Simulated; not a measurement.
# Ge3N4: a closer look at a trial structure

Computed with an electronic-structure code (DFT PBE, scalar-relativistic, plane waves, PAW, unless a step's input says otherwise).

## (1) The starting structure

It takes space group P6/mmm (No. 191, hexagonal). The conventional cell has a = 5.616 Å, b = 5.616 Å, c = 3.438 Å, α = 90.00°, β = 90.00°, γ = 120.00°. Around Ge (site symmetry mmm) lie 4 N at 2.36 Å. N (site symmetry 6mm) is surrounded by 1 N at 1.11 Å. N (site symmetry -6m2) has 6 Ge at 2.36 Å as nearest neighbours.

As a file:

```xyz
7
Lattice="5.6164 0.0000 0.0000 -2.8082 4.8640 0.0000 0.0000 0.0000 3.4379" Properties=species:S:1:pos:R:3 pbc="T T T"
Ge   -1.4041    2.4320    0.0000
Ge    2.8082    0.0000    0.0000
Ge    1.4041    2.4320    0.0000
N     0.0000    0.0000    1.1617
N     0.0000    0.0000    2.2762
N     0.0000    3.2426    1.7190
N     2.8082    1.6213    1.7190
```

The cell was relaxed beforehand at this level, from an invented guess; it needn't be the stable form of this composition. At a tolerance of 0.05 Å it has space group P6/mmm (No. 191); it has 13.42 Å³/atom, an uncorrected energy of +0.94 eV/atom over the elements.

## (2) Bands, states and charges

Contents of input.yaml:

```yaml
crystal:
  lattice:
    - [5.6164128856, 0.0, 0.0]
    - [-2.8082064428, 4.8639562371, 0.0]
    - [0.0, 0.0, 3.4379030819]
  atoms:
    - { symbol: Ge, position: [0.0, 0.5, 0.0] }
    - { symbol: Ge, position: [0.5, 0.0, 0.0] }
    - { symbol: Ge, position: [0.5, 0.5, 0.0] }
    - { symbol: "N", position: [0.0, 0.0, 0.3379052484] }
    - { symbol: "N", position: [0.0, 0.0, 0.6620947516] }
    - { symbol: "N", position: [0.3333333333, 0.6666666667, 0.5] }
    - { symbol: "N", position: [0.6666666667, 0.3333333333, 0.5] }
basis:
  ecutwfc: 420
kpoints:
  mp_grid: { grid: [9, 9, 12] }
  band_path:
    path:
      - [[0.0, 0.0, 0.0], [0.5, 0.0, 0.0], [0.33333333, 0.33333333, 0.0], [0.0, 0.0, 0.0], [0.0, 0.0, 0.5], [0.5, 0.0, 0.5], [0.33333333, 0.33333333, 0.5], [0.0, 0.0, 0.5]]
      - [[0.5, 0.0, 0.5], [0.5, 0.0, 0.0]]
      - [[0.33333333, 0.33333333, 0.5], [0.33333333, 0.33333333, 0.0]]
    npoints: 14
hamiltonian:
  xc: pbe
scf:
  occupations: { method: gaussian, width: 0.1 }
  n_extra_bands: 17
output:
  forces: true
  stress: true
  eigenvalues: true
  populations: true
  dos: { projected: true, de: 0.02, nscf_kmesh: { grid: [14, 14, 18] } }
  bader: true
  write_density: true
  write_potential: true
  elf: true
  volumetric_format: npy
```

Command:

```
$ dft run input.yaml --threads 1 --pin off --max-ram 2048MiB --backend cpu --events-out ev --progress --plain --runs-dir out
```

**Question.** How long does this run take on 1 thread of Intel Xeon Platinum 8375C at 2.90GHz (Ice Lake), shared host, and how much memory does it need?

About 2 min, with a peak of 0.84 GiB.
